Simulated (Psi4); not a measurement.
# KLi (Lithium Potassium): a first try and a second

Wanted: a single-point energy of KLi (Lithium Potassium), SCS-OMP2/def2-SV(P) (fitted SCF).

Program for the calculation: Psi4 1.11.

## (1) The system as given

KLi: 2 atoms, total charge 0, spin state singlet. As SMILES, `[Li][K]`. Geometry: the measured bond length.

Bond lengths: Li1–K2 3.270 Å.

## (2) The input as first written

Input file input.inp:

```
memory 1.6 GB

molecule {
  0 1
  Li     0.000000     0.000000     0.000000
  K      0.000000     0.000000     3.270000
  units angstrom
  symmetry c1
}

set {
  basis def2-SV(P)
  scf_type df
  mp2_type conv
  docc [13]
}

E, wfn = energy("scs-omp2", return_wfn=True)
```

Command:

```
$ psi4 -n 1 input.inp input.out
```

input.out:

```text
Psi4 1.11 release

   => Loading Basis Set <=

    Name: DEF2-SV(P)
    Role: ORBITAL
    Keyword: BASIS

RuntimeError:
Fatal Error: Got 13 alpha electrons, expected 11.
DOCC and SOCC must specify the occupation of all electrons or none.

Printing out the relevant lines from the Psithon --> Python processed input file:
    core.IO.set_default_namespace("")
    core.set_global_option("BASIS", "def2-SV(P)")
    core.set_global_option("SCF_TYPE", "df")
    core.set_global_option("MP2_TYPE", "conv")
    core.set_global_option("DOCC", [13])
--> E, wfn = energy("scs-omp2", return_wfn=True)

!----------------------------------------------------------------------------------!
!                                                                                  !
! Fatal Error: Got 13 alpha electrons, expected 11.                                !
! DOCC and SOCC must specify the occupation of all electrons or none.              !
!                                                                                  !
!----------------------------------------------------------------------------------!

    Psi4 run time: 0:00:00.19
```

Wall time 1.5 s (1 thread of Intel Xeon Platinum 8375C at 2.90GHz (Ice Lake), shared host); peak memory 0.14 GiB.

## (3) Reading the log

The input was rejected.

The telling line is `Fatal Error: Got 13 alpha electrons, expected 11.`. The fault: the orbital occupation or active space doesn't match the electron count or the lowest state. To mend it: docc at its default in place of (13).

## (4) The mended input

Input file calc.dat:

```
memory 1.6 GB

molecule mol {
  0 1
  Li     0.000000     0.000000     0.000000
  K      0.000000     0.000000     3.270000
  units angstrom
  symmetry c1
}

set {
  scf_type df
  mp2_type conv
  basis_guess STO-3G
}

e = energy('scs-omp2/def2-SV(P)')
print_variables()
```

Command:

```
$ psi4 -i calc.dat -o calc.out -n 1
```

calc.out:

```text
[...]
  Running in c1 symmetry.
[...]
  Nuclear repulsion =    9.224189910761467
[...]
  Multiplicity = 1
[...]
  Nalpha       = 11
  Nbeta        = 11
[...]
    Number of basis functions: 18
[...]
   @DF-RHF iter   1:  -600.41888107443083   -4.47287e-01   2.76441e-03 DIIS/ADIIS
[...]
   @DF-RHF iter   9:  -606.50077072547833   -1.81899e-12   2.84804e-09 DIIS
[...]
    Orbital Energies [Eh]
    ---------------------
    Doubly Occupied:
       1A   -133.519199     2A    -14.483544     3A    -11.516224
       4A    -11.516224     5A    -11.516173     6A     -2.443211
       7A     -1.745993     8A     -0.952379     9A     -0.952379
      10A     -0.952061    11A     -0.152448
[...]
  @DF-RHF Final Energy:  -606.50077072547833
   => Energetics <=
    Nuclear Repulsion Energy =              9.2241899107614671
    One-Electron Energy =                -851.9502502081127204
    Two-Electron Energy =                 236.2252895718730201
    Total Energy =                       -606.5007707254783327
[...]
 Multipole Moments:
 ------------------------------------------------------------------------------------
     Multipole            Electronic (a.u.)      Nuclear  (a.u.)        Total (a.u.)
 ------------------------------------------------------------------------------------
 L = 1.  Multiply by 2.5417464519 to convert [e a0] to [Debye]
 Dipole X            :          0.0000000            0.0000000            0.0000000
 Dipole Y            :          0.0000000            0.0000000            0.0000000
 Dipole Z            :         -0.6557051            2.2058040            1.5500990
 Magnitude           :                                                    1.5500990
[...]
	SCS-MP2 Total Energy (a.u.)        :  -606.56564939231737
	SOS-MP2 Total Energy (a.u.)        :  -606.56547370885676
[...]
	MP2 Total Energy (a.u.)            :  -606.56632368539795
[...]
	SCS-OMP2 Total Energy (a.u.)       :  -606.56596779839072
	SOS-OMP2 Total Energy (a.u.)       :  -606.56076251192178
[...]
	OMP2 Total Energy (a.u.)           :  -606.56632365697101
[...]
```

Wall time 2.8 s (1 thread of Intel Xeon Platinum 8375C at 2.90GHz (Ice Lake), shared host); peak memory 0.2 GiB.

## (5) What came out

Level: SCS-OMP2/def2-SV(P) (fitted SCF).

```
                             quantity          value
                         total energy  -606.56597 Eh
  HOMO energy (Hartree–Fock orbitals)       -4.15 eV
  LUMO energy (Hartree–Fock orbitals)        0.07 eV
HOMO–LUMO gap (Hartree–Fock orbitals)        4.22 eV
                   correlation energy      -65.2 mEh
```
